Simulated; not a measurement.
# Nb3O: lattice vibrations and screening, part 2 of 4

The task, for Nb3O: relax the cell, compute its response, relax to small forces and stress and get the zone-centre modes.

DFT PBE, scalar-relativistic, plane waves, PAW. The steps go on from the part before. The cell was made up by rule, so the compound may not exist in this form.

## (4) Full relaxation

input.yaml reads:

```yaml
crystal:
  lattice:
    - [4.9616723612, 0.0, 0.0]
    - [0.0, 4.9616723612, 0.0]
    - [0.0, 0.0, 4.9616723612]
  atoms:
    - { symbol: Nb, position: [0.25, 0.0, 0.5] }
    - { symbol: Nb, position: [0.5, 0.75, 0.0] }
    - { symbol: Nb, position: [0.75, 0.0, 0.5] }
    - { symbol: Nb, position: [0.5, 0.25, 0.0] }
    - { symbol: Nb, position: [0.0, 0.5, 0.75] }
    - { symbol: Nb, position: [0.0, 0.5, 0.25] }
    - { symbol: O, position: [0.0, 0.0, 0.0] }
    - { symbol: O, position: [0.5, 0.5, 0.5] }
basis:
  ecutwfc: 420
kpoints:
  mp_grid: { grid: [8, 8, 8] }
hamiltonian:
  xc: pbe
scf:
  occupations: { method: gaussian, width: 0.1 }
output:
  forces: true
  stress: true
  eigenvalues: true
  write_density: true
  write_potential: true
  elf: true
  volumetric_format: npy
relax:
  adjacent_minimum: "off"
  f_tol: 0.005
  max_steps: 80
  cell: { stress_tol: 0.05 }
```

The run is started by

```sh
$ dft run input.yaml --threads 2 --pin off --max-ram 6144MiB --backend cpu --events-out ev --progress --plain --runs-dir out
```

The program printed:

```text
Warning: RAYON_NUM_THREADS=2 ignored (pool sized by the plan → 2); use --threads N
Engine: dft, aarch64-unknown-linux-gnu
Pseudopotentials: kind: paw
Pseudopotential: Nb, paw, valence charge 13, recommended cutoff 420 eV (normal), Nb.paw
Pseudopotential: O, paw, valence charge 6, recommended cutoff 420 eV (normal), O.paw
Functional definition: PBE
  parameter kappa = 0.804
  parameter beta = 0.06672455060314922
  exchange = pbe_x(kappa = kappa, mu = beta*pi^2/3)
  correlation = pbe_c(beta = beta)
Crystal: 8 atoms, lattice volume = 122.147 Å³
Basis set: ecut = 420 eV, 2373 PW (Γ), exchange–correlation on 72×72×72 points (8 copies of the dense FFT grid, shifted against one another)
Bands: 54, of which v1, the nominal top of the filled ones, is band 45 counted from 1 (44 counted from 0)
Symmetry: 48 space group operations
Space group: Pm-3n (ITA 223), of the structure as read, at distance tolerance 5.0e-5 Å
k-points: 35 of 512
Non-local potential: Nb, projectors of the file, l = 0: 3, l = 1: 2, l = 2: 2, l = 3: 1
Non-local potential: O, projectors of the file, l = 0: 2, l = 1: 2, l = 2: 1
PAW form: soft (Blöchl's): semilocal exchange-correlation on the pseudo side does not see the compensation charge
PAW one-centre angular grid: Nb, 590 points (default); XC on 64 Gauss nodes
PAW one-centre angular grid: O, 110 points (default); XC on 64 Gauss nodes
Initial density: superposition of atomic densities (neutral atoms: chi_scale 0, normalization atom), corrected by the library's trained network
Initial wavefunctions: pseudopotential atomic-orbital guess
Functional: x = pbe(κ = 0.804, μ = 0.2195149727645171), c = pbe(β = 0.06672455060314922)
SCF iter   1: F=—  HF=-28442.200566 eV  |F-HF|=—  |Δ(HF+E_count)|=         —  Δρ=1.20e-2  dr2=1.25e-1  ethr=1.77e-3  ⟨swp⟩=4.8  Hψ=7066  notcnv=0
preconditioner: auto → Kerker (q_TF=auto, 2.593 Å⁻¹)  [metal: Δε(μ)=0.019 eV  Ē_g=5.632 eV  σ=0.100 eV  W_gap=0.11  n_scr=32 (ndim 8)  ℏωp=21.8 eV  f_vac=0.000  D(μ)=4.73/eV (n_scr^D=32)]
SCF iter   2: F=—  HF=-28442.180315 eV  |F-HF|=—  |Δ(HF+E_count)|=   2.03e-2  Δρ=5.98e-3  dr2=3.13e-2  ethr=1.39e-4  ⟨swp⟩=1.0  Hψ=2206  notcnv=0
SCF iter   3: F=—  HF=-28442.173278 eV  |F-HF|=—  |Δ(HF+E_count)|=   7.04e-3  Δρ=1.06e-3  dr2=1.32e-3  ethr=3.48e-5  ⟨swp⟩=2.2  Hψ=2405  notcnv=0
SCF iter   4: F=—  HF=-28442.173002 eV  |F-HF|=—  |Δ(HF+E_count)|=   2.76e-4  Δρ=2.05e-4  dr2=3.31e-5  ethr=1.46e-6  ⟨swp⟩=2.4  Hψ=2604  notcnv=0
SCF iter   5: F=—  HF=-28442.172913 eV  |F-HF|=—  |Δ(HF+E_count)|=   8.90e-5  Δρ=2.57e-5  dr2=4.47e-7  ethr=3.68e-8  ⟨swp⟩=2.1  Hψ=2601  notcnv=0
SCF iter   6: F=-28442.172913 eV  HF=-28442.172913 eV  |F-HF|=1.26e-9  |Δ(HF+E_count)|=   2.09e-7  Δρ=4.46e-6  dr2=1.93e-8  ethr=1.11e-10  ⟨swp⟩=13.1  Hψ=12271  notcnv=0
SCF 1 converged in 6 iterations: F = -28442.172913 eV  dr2 = 1.93e-8
relax step   1: F+E_penalty+E_count = -28442.17291325 eV  Δ(F+E_penalty+E_count) = +0.000e0 eV  max|allowed force component| = 3.029e-17 eV/Å  Δτ_max = 0.0000 Å  P = +1.455 GPa  Ω = 122.147 Å³  (6 SCF iters, dr2 threshold 1.00e-7 eV, accepted)
Crystal: 8 atoms, lattice volume = 124.760 Å³
Basis set: ecut = 420 eV, 2469 PW (Γ), exchange–correlation on 72×72×72 points (8 copies of the dense FFT grid, shifted against one another)
Initial density: handed on by an earlier stage of this run
Initial wavefunctions: those handed on with the density
iter 1 solved again at ethr=4.21e-5 eV; its pass at ethr=3.10e-3 eV (dr2=3.79e-2 eV) is discarded
SCF iter   1: F=—  HF=-28442.171638 eV  |F-HF|=—  |Δ(HF+E_count)|=         —  Δρ=4.31e-3  dr2=3.85e-2  ethr=4.21e-5  ⟨swp⟩=1.0  Hψ=9332  notcnv=0
preconditioner: auto → Kerker (q_TF=auto, 2.584 Å⁻¹)  [metal: Δε(μ)=0.013 eV  Ē_g=5.577 eV  σ=0.100 eV  W_gap=0.07  n_scr=32 (ndim 8)  ℏωp=21.5 eV  f_vac=0.000  D(μ)=5.06/eV (n_scr^D=32)]
SCF iter   2: F=—  HF=-28442.167267 eV  |F-HF|=—  |Δ(HF+E_count)|=   4.37e-3  Δρ=1.84e-3  dr2=9.65e-3  ethr=4.21e-5  ⟨swp⟩=1.4  Hψ=1942  notcnv=0
SCF iter   3: F=—  HF=-28442.165410 eV  |F-HF|=—  |Δ(HF+E_count)|=   1.86e-3  Δρ=4.47e-4  dr2=5.47e-4  ethr=1.07e-5  ⟨swp⟩=1.8  Hψ=2222  notcnv=0
SCF iter   4: F=—  HF=-28442.165135 eV  |F-HF|=—  |Δ(HF+E_count)|=   2.75e-4  Δρ=1.01e-4  dr2=1.06e-5  ethr=6.08e-7  ⟨swp⟩=2.0  Hψ=2518  notcnv=0
iter 5 did not close the SCF: its close was put off for the readings that it lacked (scf_convergence_deferred on its scf_iter line)
SCF iter   5: F=-28442.165136 eV  HF=-28442.165136 eV  |F-HF|=2.68e-8  |Δ(HF+E_count)|=   4.97e-7  Δρ=1.56e-5  dr2=1.98e-7  ethr=1.18e-8  ⟨swp⟩=2.1  Hψ=2630  notcnv=0
SCF iter   6: F=-28442.165136 eV  HF=-28442.165136 eV  |F-HF|=4.66e-10  |Δ(HF+E_count)|=   9.29e-8  Δρ=1.97e-6  dr2=3.36e-9  ethr=2.20e-10  ⟨swp⟩=6.6  Hψ=11731  notcnv=0
SCF 2 converged in 6 iterations: F = -28442.165136 eV  dr2 = 3.36e-9
relax step   2: F+E_penalty+E_count = -28442.16513597 eV  Δ(F+E_penalty+E_count) = +7.777e-3 eV  max|allowed force component| = 3.545e-17 eV/Å  Δτ_max = 0.0000 Å  P = -1.896 GPa  Ω = 124.760 Å³  energy of the carried Pulay correction = -3.717e-3 eV  (6 SCF iters, dr2 threshold 8.00e-7 eV, rejected (line search))
Crystal: 8 atoms, lattice volume = 123.268 Å³
iter 1 solved again at ethr=1.37e-5 eV; its pass at ethr=3.10e-3 eV (dr2=1.23e-2 eV) is discarded
SCF iter   1: F=—  HF=-28442.178384 eV  |F-HF|=—  |Δ(HF+E_count)|=         —  Δρ=2.45e-3  dr2=1.22e-2  ethr=1.37e-5  ⟨swp⟩=1.5  Hψ=7790  notcnv=0
preconditioner: auto → Kerker (q_TF=auto, 2.589 Å⁻¹)  [metal: Δε(μ)=0.020 eV  Ē_g=5.593 eV  σ=0.100 eV  W_gap=0.11  n_scr=32 (ndim 8)  ℏωp=21.7 eV  f_vac=0.000  D(μ)=4.89/eV (n_scr^D=32)]
SCF iter   2: F=—  HF=-28442.177006 eV  |F-HF|=—  |Δ(HF+E_count)|=   1.38e-3  Δρ=1.06e-3  dr2=3.11e-3  ethr=1.36e-5  ⟨swp⟩=1.3  Hψ=1940  notcnv=0
SCF iter   3: F=—  HF=-28442.176422 eV  |F-HF|=—  |Δ(HF+E_count)|=   5.84e-4  Δρ=2.53e-4  dr2=1.63e-4  ethr=3.46e-6  ⟨swp⟩=1.8  Hψ=2250  notcnv=0
SCF iter   4: F=—  HF=-28442.176372 eV  |F-HF|=—  |Δ(HF+E_count)|=   4.93e-5  Δρ=5.41e-5  dr2=2.68e-6  ethr=1.81e-7  ⟨swp⟩=2.0  Hψ=2631  notcnv=0
SCF iter   5: F=—  HF=-28442.176274 eV  |F-HF|=—  |Δ(HF+E_count)|=   9.83e-5  Δρ=9.25e-6  dr2=8.30e-8  ethr=2.98e-9  ⟨swp⟩=2.5  Hψ=3247  notcnv=0
SCF iter   6: F=—  HF=-28442.176274 eV  |F-HF|=—  |Δ(HF+E_count)|=   4.11e-9  Δρ=1.49e-6  dr2=1.32e-9  ethr=9.23e-11  ⟨swp⟩=2.1  Hψ=2725  notcnv=0
SCF iter   7: F=—  HF=-28442.176274 eV  |F-HF|=—  |Δ(HF+E_count)|=  9.24e-10  Δρ=3.33e-7  dr2=1.20e-10  ethr=1.00e-12  ⟨swp⟩=6.7  Hψ=9447  notcnv=0
SCF iter   8: F=-28442.176274 eV  HF=-28442.176274 eV  |F-HF|=1.46e-11  |Δ(HF+E_count)|=  2.91e-11  Δρ=4.91e-8  dr2=1.95e-12  ethr=1.00e-12  ⟨swp⟩=5.1  Hψ=7502  notcnv=0
SCF 3 converged in 8 iterations: F = -28442.176274 eV  dr2 = 1.95e-12
relax step   3: F+E_penalty+E_count = -28442.17627404 eV  Δ(F+E_penalty+E_count) = -3.361e-3 eV  max|allowed force component| = 3.115e-17 eV/Å  Δτ_max = 0.0000 Å  P = -0.024 GPa  Ω = 123.268 Å³  energy of the carried Pulay correction = -1.604e-3 eV  (8 SCF iters, accepted)
Initial wavefunctions: pseudopotential atomic-orbital guess (no wavefunctions were taken with the density)
iter 1 solved again at ethr=5.53e-9 eV; its pass at ethr=3.10e-3 eV (dr2=4.98e-6 eV) is discarded
SCF iter   1: F=—  HF=-28442.178055 eV  |F-HF|=—  |Δ(HF+E_count)|=         —  Δρ=7.84e-5  dr2=6.54e-7  ethr=5.53e-9  ⟨swp⟩=4.3  Hψ=13199  notcnv=0
preconditioner: auto → Kerker (q_TF=auto, 2.589 Å⁻¹)  [metal: Δε(μ)=0.017 eV  Ē_g=5.607 eV  σ=0.100 eV  W_gap=0.09  n_scr=32 (ndim 8)  ℏωp=21.7 eV  f_vac=0.000  D(μ)=4.91/eV (n_scr^D=32)]
SCF iter   2: F=—  HF=-28442.177964 eV  |F-HF|=—  |Δ(HF+E_count)|=   9.09e-5  Δρ=3.90e-5  dr2=1.10e-7  ethr=7.26e-10  ⟨swp⟩=2.0  Hψ=2436  notcnv=0
SCF iter   3: F=—  HF=-28442.177968 eV  |F-HF|=—  |Δ(HF+E_count)|=   3.66e-6  Δρ=5.57e-6  dr2=4.63e-9  ethr=1.22e-10  ⟨swp⟩=2.0  Hψ=2480  notcnv=0
iter 4 did not close the SCF: its close was put off for the readings that it lacked (scf_convergence_deferred on its scf_iter line)
SCF iter   4: F=-28442.177968 eV  HF=-28442.177968 eV  |F-HF|=1.24e-10  |Δ(HF+E_count)|=   6.12e-8  Δρ=2.63e-7  dr2=2.21e-11  ethr=5.15e-12  ⟨swp⟩=2.0  Hψ=2352  notcnv=0
iter 5 did not close the SCF: its close was put off for the readings that it lacked (scf_convergence_deferred on its scf_iter line)
SCF iter   5: F=-28442.177968 eV  HF=-28442.177968 eV  |F-HF|=7.28e-12  |Δ(HF+E_count)|=  1.09e-10  Δρ=5.21e-8  dr2=2.96e-12  ethr=1.00e-12  ⟨swp⟩=1.0  Hψ=1890  notcnv=0
iter 6 did not close the SCF: its close was put off for the readings that it lacked (scf_convergence_deferred on its scf_iter line)
SCF iter   6: F=-28442.177968 eV  HF=-28442.177968 eV  |F-HF|=3.64e-12  |Δ(HF+E_count)|=  2.18e-11  Δρ=1.06e-8  dr2=1.00e-13  ethr=1.00e-12  ⟨swp⟩=1.0  Hψ=1890  notcnv=0
iter 7 did not close the SCF: its close was put off for the readings that it lacked (scf_convergence_deferred on its scf_iter line)
SCF iter   7: F=-28442.177968 eV  HF=-28442.177968 eV  |F-HF|=7.28e-12  |Δ(HF+E_count)|=  1.46e-11  Δρ=3.01e-9  dr2=7.37e-15  ethr=1.00e-12  ⟨swp⟩=1.0  Hψ=1890  notcnv=0
SCF iter   8: F=-28442.177968 eV  HF=-28442.177968 eV  |F-HF|=3.64e-12  |Δ(HF+E_count)|=  1.09e-11  Δρ=1.04e-9  dr2=1.55e-15  ethr=1.00e-12  ⟨swp⟩=2.4  Hψ=4721  notcnv=0
SCF 4 converged in 8 iterations: F = -28442.177968 eV  dr2 = 1.55e-15
relax step   4: F+E_penalty+E_count = -28442.17796770 eV  Δ(F+E_penalty+E_count) = -1.694e-3 eV  max|allowed force component| = 5.546e-17 eV/Å  Δτ_max = 0.0000 Å  P = -0.004 GPa  Ω = 123.268 Å³  stress off target by 4.04e-3 GPa  SCF on the basis re-selected at this cell (its energy is not comparable with the rows above)  (8 SCF iters)
basis re-selected at this cell: Δ(F+E_penalty+E_count) = -1.694e-3 eV, ΔP = +0.020 GPa vs the last step (what re-selecting the basis moved, of the pressure what is left beyond the Pulay correction that the steps carried, after the strain that the cell walked since its last selection, with what the two solves' SCF thresholds leave and, on support functions, any second-order correction that the steps lacked; it is no measure of the basis error at this ecutwfc). This SCF's stress stands 4.04e-3 GPa from its target on what of the cell is left free (relax.cell.stress_tol is 5.00e-2 GPa) and its largest allowed force component is 5.55e-17 eV/Å (relax.f_tol is 5.00e-3 eV/Å): within both
SCF converged after 8 iterations
Free energy (F): -28442.177968 eV
Harris-Foulkes:  -28442.177968 eV  (|F-HF|=3.64e-12)
Internal energy: -28442.153411 eV  (E = F + TS)
E sigma→0 (E₀):  -28442.165689 eV
Entropy (-TS):   -0.024557 eV (-3.070 meV/atom)
Fermi energy:    17.079093 eV
--- Per-component energies (eV) ---
  E_band       = -414.895011
  E_kinetic    = 2718.793797
  E_local      = -4774.308480  (includes V_loc(G=0)·N_el)
  E_nonlocal   = 824.898646
  E_hartree    = 1499.068888
  E_xc         = -1199.879420
  E_vxc        = -1464.977189  (∫ρ·V_xc dr)
  E_paw        = -18756.553362  (= ΣΔE_a)
  E_vpaw       = -717.444050  (= ΣTr[D̂ρ^β])
  E_aug_tail   = 0.004488  (compensation charges beyond the density's cutoff)
  E_ewald      = -8754.177969
  E_smearing   = -0.024557  (= −TS)
  E_closure    = -0.000000  (closes the sum)
  Σ components = -28442.177968   (vs F -28442.177968, Δ=0.00e0)
--- Forces (eV/Å), atoms counted from 1 ---
  atom   1  Nb    -0.00000000     0.00000000     0.00000000
  atom   2  Nb     0.00000000     0.00000000     0.00000000
  atom   3  Nb     0.00000000     0.00000000    -0.00000000
  atom   4  Nb     0.00000000    -0.00000000     0.00000000
  atom   5  Nb     0.00000000     0.00000000    -0.00000000
  atom   6  Nb    -0.00000000    -0.00000000    -0.00000000
  atom   7  O     -0.00000000     0.00000000     0.00000000
  atom   8  O     -0.00000000     0.00000000    -0.00000000
  max |Σ_I F_I| component: 3.18e-17 eV/Å
--- Stress (GPa, compression-positive) ---
       -0.004040      -0.000000       0.000000
       -0.000000      -0.004040       0.000000
        0.000000       0.000000      -0.004040
  P = ⅓ Tr σ = -0.0040 GPa (-0.040 kbar)
--- Band table (eV; the first three rows and the last of 35) ---
  k-point 0: bands = ["-37.9693", "-37.8176", "-37.8176", "-37.4168", "-37.4168", "-37.4168", "-15.3376", "-15.3376", "-15.0786", "-14.2563", "-14.2563", "-14.2563", "-13.6473", "-13.6473", "-13.6473", "-13.5959", "-13.5959", "-13.5959", "-13.4515", "-13.4515", "-13.4515", "-12.5091", "-12.5091", "-12.5091", "-1.5251", "-1.4365", "11.7648", "11.7648", "11.7648", "11.8471", "11.8471", "11.8471", "12.8162", "13.6650", "13.6650", "14.0403", "14.0403", "14.0403", "14.3203", "15.1701", "16.2620", "16.2620", "16.2620", "16.7254", "16.7254", "17.0953", "17.6904", "17.6904", "17.6904", "19.4572", "19.4572", "19.4572", "19.9304", "19.9304"]
  k-point 1: bands = ["-37.9603", "-37.8220", "-37.8063", "-37.4342", "-37.4168", "-37.4168", "-15.3341", "-15.2883", "-15.0465", "-14.2536", "-14.2536", "-14.2266", "-13.6833", "-13.6833", "-13.6400", "-13.6193", "-13.5539", "-13.5539", "-13.4604", "-13.4604", "-13.4591", "-12.6276", "-12.5095", "-12.5095", "-1.5153", "-1.4355", "11.6026", "11.7881", "11.7881", "11.8182", "11.8807", "11.8807", "13.1723", "13.5167", "13.8749", "14.0438", "14.0777", "14.0777", "14.4380", "15.2273", "16.1466", "16.1466", "16.2490", "16.6219", "16.6792", "17.2322", "17.5898", "17.7528", "17.7528", "19.3644", "19.4845", "19.4845", "19.8549", "19.8549"]
  k-point 2: bands = ["-37.9373", "-37.8348", "-37.7715", "-37.4834", "-37.4167", "-37.4167", "-15.3234", "-15.2437", "-14.8515", "-14.2475", "-14.2475", "-14.1459", "-13.7204", "-13.7204", "-13.6864", "-13.6191", "-13.5049", "-13.5049", "-13.4806", "-13.4790", "-13.4790", "-12.9566", "-12.5102", "-12.5102", "-1.4910", "-1.4337", "11.3089", "11.8299", "11.8299", "11.8526", "11.9788", "11.9788", "13.3262", "13.7784", "14.0923", "14.1758", "14.1837", "14.1837", "15.0408", "15.3882", "15.8890", "15.8890", "16.1759", "16.1959", "16.4634", "17.5132", "17.5800", "17.8709", "17.8709", "19.1691", "19.3839", "19.3839", "19.7357", "19.7357"]
  k-point 34: bands = ["-37.6482", "-37.6482", "-37.6482", "-37.6482", "-37.6482", "-37.6482", "-14.1387", "-14.1387", "-14.0787", "-14.0787", "-14.0787", "-14.0787", "-14.0787", "-14.0787", "-13.6313", "-13.6313", "-13.6313", "-13.6313", "-13.6313", "-13.6313", "-13.5416", "-13.5416", "-13.5416", "-13.5416", "-1.3775", "-1.3775", "11.9500", "11.9500", "11.9500", "11.9500", "11.9500", "11.9500", "14.9267", "14.9267", "14.9267", "14.9267", "14.9267", "14.9267", "16.4632", "16.4632", "16.4632", "16.4632", "16.4632", "16.4632", "16.9559", "16.9559", "16.9559", "16.9559", "17.6492", "17.6492", "18.6194", "18.6194", "18.6194", "18.6194"]
--- Relaxed structure (3 steps of the walk, 2 accepted, 1 SCFs on fresh bases) ---
  F+E_penalty+E_count = -28442.17796770 eV   max|allowed force component| = 5.546e-17 eV/Å   (the final SCF, on the basis selected at the relaxed cell)
  cell:  # Å, volume = 123.2681 Å³
    - [4.976800627185089, 0.0, 6.419766481290786e-35]
    - [0.0, 4.976800627185089, 0.0]
    - [6.419766481290786e-35, 0.0, 4.976800627185089]
  atoms:
    - { symbol: Nb, position: [0.25, -2.2491125756452237e-35, 0.5] }
    - { symbol: Nb, position: [0.5, 0.75, -5.054185563247845e-38] }
    - { symbol: Nb, position: [0.75, -2.572580451693076e-35, 0.5] }
    - { symbol: Nb, position: [0.5, 0.25, 5.205811130145123e-36] }
    - { symbol: Nb, position: [4.4426291100947233e-35, 0.5, 0.75] }
    - { symbol: Nb, position: [4.968264408672482e-35, 0.5, 0.25] }
    - { symbol: O, position: [-5.908342923436552e-35, 1.794235874952931e-35, 1.566797524606784e-36] }
    - { symbol: O, position: [0.5, 0.5, 0.5] }
```

Run time: 27 s. Hardware: 2 threads of Arm Neoverse V2, shared host; peak memory 0.51 GiB.

Relaxation path:

| step | E - E(step 1) (eV/cell) | largest force component (eV/Å) | pressure (GPa) | volume (Å³) |
| --- | --- | --- | --- | --- |
| 1 | 0.0000 | 0.0000 | 1.45 | 122.15 |
| 2 | 0.0078 | 0.0000 | -1.90 | 124.76 |
| 3 | -0.0034 | 0.0000 | -0.02 | 123.27 |
| 4 | -0.0051 | 0.0000 | 0.00 | 123.27 |

Step 1 is the start. Step 4 repeats the geometry before it on a plane-wave basis chosen anew for that cell, so its energy need not be comparable with the rows above. Step 2 was tried and not accepted.

|  | before | after | change |
| --- | --- | --- | --- |
| a (Å) | 4.962 | 4.977 | +0.3 % |
| b (Å) | 4.962 | 4.977 | +0.3 % |
| c (Å) | 4.962 | 4.977 | +0.3 % |
| volume (Å³/atom) | 15.27 | 15.41 | +0.9 % |
| shortest distance (Å) | 2.481 | 2.488 | +0.3 % |
| space group (0.01 Å) | Pm-3n | Pm-3n | same |

Forces and stress were held to the start's 48 operations: a distortion of lower symmetry was not tested.

Density in a lattice plane of the grid's cell (edges 4.98 and 4.98 Å, at 0.000 of the third edge), which holds Nb and O.

Ten even steps from '0' (0.15 e/Å³) to '9' (7.59 e/Å³):
```
864100000000000000000146
331000000000000000000013
100000000000000000000000
000000000000000000000000
000000000000000000000000
000000000000000000000000
000012221000000012221000
000235543200000234553200
001356665310001356665310
001466566420002466566410
001356665310001356665310
000235543200000234553200
000012221000000012221000
000000000000000000000000
000000000000000000000000
000000000000000000000000
100000000000000000000000
331000000000000000000013
864100000000000000000146
985200000000000000000258
```
Columns run along the first of these edges and rows up along the second, over one cell in 24 and 20 even steps from the bottom left corner. Atoms in the plane (fractional): Nb at (0.25, 0.50), Nb at (0.75, 0.50), O at (1.00, 0.00).

ELF in the same plane.

Values, 12 rows by 12 columns:
```
0.76 0.81 0.55 0.18 0.21 0.29 0.32 0.29 0.21 0.18 0.55 0.81
0.69 0.55 0.22 0.19 0.36 0.45 0.47 0.45 0.36 0.19 0.22 0.55
0.19 0.11 0.07 0.13 0.25 0.50 0.63 0.50 0.25 0.13 0.07 0.11
0.16 0.12 0.36 0.51 0.34 0.28 0.45 0.28 0.34 0.51 0.36 0.12
0.26 0.43 0.75 0.66 0.68 0.43 0.32 0.43 0.68 0.66 0.75 0.43
0.32 0.61 0.68 0.16 0.65 0.60 0.33 0.60 0.65 0.16 0.68 0.61
0.26 0.43 0.75 0.66 0.68 0.43 0.32 0.43 0.68 0.66 0.75 0.43
0.16 0.12 0.36 0.51 0.34 0.28 0.45 0.28 0.34 0.51 0.36 0.12
0.19 0.11 0.07 0.13 0.25 0.50 0.63 0.50 0.25 0.13 0.07 0.11
0.69 0.55 0.22 0.19 0.36 0.45 0.47 0.45 0.36 0.19 0.22 0.55
0.76 0.81 0.55 0.18 0.21 0.29 0.32 0.29 0.21 0.18 0.55 0.81
0.30 0.76 0.69 0.19 0.16 0.26 0.32 0.26 0.16 0.19 0.69 0.76
```
Columns run along the first of these edges and rows up along the second, over one cell in 12 and 12 even steps from the bottom left corner. Atoms in the plane (fractional): Nb at (0.25, 0.50), Nb at (0.75, 0.50), O at (1.00, 0.00).

Both are smooth fields of the valence electrons: close to the nuclei they are not physical.

The highest ELF values outside the cores: 0.82 in the shell around O, 0.6 Å from O; 0.64 between the atoms, 1.7 Å from Nb.

The cell was built by a swap of Te by O in Nb3Te; it need not be the stable form of this composition.

(Continued in part 3 of 4.)
